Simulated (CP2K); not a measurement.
# GFN1-xTB run of GeSiH4O2 (SMILES [OH][Ge][O][SiH3])

Aim: the vertical singlet–triplet gap of GeSiH4O2 at GFN1-xTB, from 2 runs. 

Program for the calculation: CP2K 2026.2.

6 further runs of the same task are left out: 2 that didn't finish, 4 set aside as unsound or not needed. Runs told in other sessions of the task aren't counted.

## (1) The system as given

GeSiH4O2: 8 atoms, total charge 0, spin state singlet. As SMILES, `[OH][Ge][O][SiH3]`. Geometry: relaxed at PBE0-D4/def2-TZVP. This is one conformer, not always the lowest.

Bond lengths: O1–Ge2 1.774 Å, Ge2–O3 1.800 Å, O3–Si4 1.640 Å, O1–H5 0.964 Å, Si4–H6 1.486 Å, Si4–H7 1.490 Å, Si4–H8 1.486 Å. Angles: O1–Ge2–O3 96.3°, Ge2–O3–Si4 137.6°, Ge2–O1–H5 112.5°, O3–Si4–H6 109.6°, O3–Si4–H7 110.8°, O3–Si4–H8 109.6°, H6–Si4–H7 108.8°, H6–Si4–H8 109.2°, H7–Si4–H8 108.8°.

## (2) The energy at GFN1-xTB

Contents of molecule.xyz:

```xyz
8

O      1.410100     2.505300     0.149500
Ge     1.623900     0.902600    -0.581400
O      0.084300     0.200200     0.031000
Si    -0.715100    -1.229100    -0.056600
H      0.587200     2.577300     0.646600
H     -2.046000    -1.018000    -0.682500
H      0.048600    -2.214700    -0.872700
H     -0.900800    -1.780800     1.310300
```

Contents of run.inp:

```
&global
 project_name run
 run_type ENERGY
 print_level MEDIUM
&end global

&force_eval
 method QUICKSTEP
 &dft
  &qs
   method XTB
   eps_default 1.0E-10
   &xtb
    gfn_type 1
    check_atomic_charges F
   &end xtb
  &end qs
  &poisson
   periodic NONE
   poisson_solver ANALYTIC
  &end poisson
  &scf
   scf_guess ATOMIC
   eps_scf 1.0E-06
   max_scf 40
   &ot
    minimizer CG
    preconditioner FULL_SINGLE_INVERSE
   &end ot
   &outer_scf
    eps_scf 1.0E-06
    max_scf 10
   &end outer_scf
  &end scf
  &print
   &moments
    periodic F
    reference COM
    max_moment 1
   &end moments
   &mo_cubes
    nlumo 3
    nhomo -1
    write_cube F
   &end mo_cubes
   &hirshfeld OFF
   &end hirshfeld
  &end print
 &end dft
 &subsys
  &cell
   abc 15.7 16.8 14.2
   periodic NONE
  &end cell
  &topology
   coord_file_name molecule.xyz
   coord_file_format XYZ
   &center_coordinates
   &end center_coordinates
  &end topology
 &end subsys
&end force_eval
```

The run is started by

```console
$ OMP_NUM_THREADS=1 cp2k.psmp -i run.inp -o run.out
```

What it wrote:

```text
CP2K| version string:                                       CP2K version 2026.2
[...]
 GLOBAL| Method name                                                        CP2K
[...]
 GLOBAL| Run type                                                         ENERGY
[...]
                             - Atoms:                                          8
[...]
                             - Spherical basis functions:                     34
[...]
 Number of electrons:                                                         24
[...]
     1 OT CG       0.80E-01    0.0     0.23198590       -14.7271304436 -1.47E+01
[...]
    23 OT CG       0.88E-01    0.0     0.00000096       -15.1830895026 -3.60E-11
  *** SCF run converged in    23 steps ***
[...]
 TB_DIPOLE| Moment [Debye]          1.54398766      -0.50839281      -1.07480824
 TB_DIPOLE| Derivative [a.u.]       0.00000000       0.00000000       0.00000000
[...]
 ENERGY| Total FORCE_EVAL ( QS ) energy [hartree]            -15.183089502592512
[...]
```

Wall time 0.44 s (1 thread of Arm Neoverse V2, shared host).

## (3) The triplet at the same level

molecule.xyz is that of step 2.

Contents of run.inp:

```
&GLOBAL
  PROJECT run
  RUN_TYPE ENERGY
  PRINT_LEVEL MEDIUM
&END GLOBAL

&FORCE_EVAL
  METHOD QS
  &DFT
    CHARGE 0
    MULTIPLICITY 3
    UKS T
    &QS
      METHOD XTB
      EPS_DEFAULT 1.0E-10
      &XTB
        GFN_TYPE 1
        CHECK_ATOMIC_CHARGES F
      &END XTB
    &END QS
    # cluster boundary conditions
    &POISSON
      PERIODIC NONE
      POISSON_SOLVER ANALYTIC
    &END POISSON
    &SCF
      SCF_GUESS ATOMIC
      EPS_SCF 1.0E-06
      MAX_SCF 40
      &OT ON
        MINIMIZER CG
        PRECONDITIONER FULL_SINGLE_INVERSE
      &END OT
      &OUTER_SCF
        EPS_SCF 1.0E-06
        MAX_SCF 10
      &END OUTER_SCF
    &END SCF
    &PRINT
      &MOMENTS
        PERIODIC F
        REFERENCE COM
        MAX_MOMENT 1
      &END MOMENTS
      &MO_CUBES
        NLUMO 3
        NHOMO -1
        WRITE_CUBE F
      &END MO_CUBES
      &HIRSHFELD OFF
      &END HIRSHFELD
    &END PRINT
  &END DFT
  # atoms, cell and kinds
  &SUBSYS
    # box in angstrom
    &CELL
      ABC [angstrom] 15.7 16.8 14.2
      PERIODIC NONE
    &END CELL
    &TOPOLOGY
      COORD_FILE_NAME molecule.xyz
      COORD_FILE_FORMAT XYZ
      &CENTER_COORDINATES
      &END CENTER_COORDINATES
    &END TOPOLOGY
  &END SUBSYS
&END FORCE_EVAL
```

The run is started by

```console
$ OMP_NUM_THREADS=1 cp2k.psmp -i run.inp > run.out 2>&1
```

What it wrote:

```text
CP2K| version string:                                       CP2K version 2026.2
[...]
 GLOBAL| Method name                                                        CP2K
[...]
 GLOBAL| Run type                                                         ENERGY
[...]
                             - Atoms:                                          8
[...]
                             - Spherical basis functions:                     34
[...]
 Number of electrons:                                                         13
[...]
     1 OT CG       0.80E-01    0.0     0.13603395       -14.4125553139 -1.44E+01
[...]
    37 OT CG       0.20E+00    0.0     0.00000081       -15.0371255096 -8.68E-11
  *** SCF run converged in    37 steps ***
[...]
 TB_DIPOLE| Moment [Debye]          0.04154982      -1.31044052      -0.52373939
 TB_DIPOLE| Derivative [a.u.]       0.00000000       0.00000000       0.00000000
[...]
 ENERGY| Total FORCE_EVAL ( QS ) energy [hartree]            -15.037125509625248
[...]
```

Run time: 0.82 s. Hardware: 1 thread of Arm Neoverse V2, shared host.

## (4) Outcome

At GFN1-xTB:

```
                                          quantity         value
                             singlet: total energy  -15.18309 Eh
singlet: dipole moment (from atomic charges alone)        1.95 D
                              singlet: HOMO energy     -11.37 eV
                        singlet: dispersion energy  -6.19 kJ/mol
                             triplet: total energy  -15.03713 Eh
triplet: dipole moment (from atomic charges alone)        1.41 D
       triplet: HOMO energy (highest over α and β)      -7.51 eV
                        triplet: dispersion energy  -6.19 kJ/mol
  vertical energy of the triplet above the singlet      3.972 eV
```

What this shows: The method runs without spin polarisation, so open shells lack the exchange term that lowers high spin: such gaps come out too high and can have the wrong sign. At this shape the triplet lies 3.97 eV (92 kcal/mol) above the singlet. The dipole (singlet) comes from point charges on the atoms alone, without atomic dipoles, so it is partial. The dipole (triplet) comes from point charges on the atoms alone, without atomic dipoles, so it is partial.
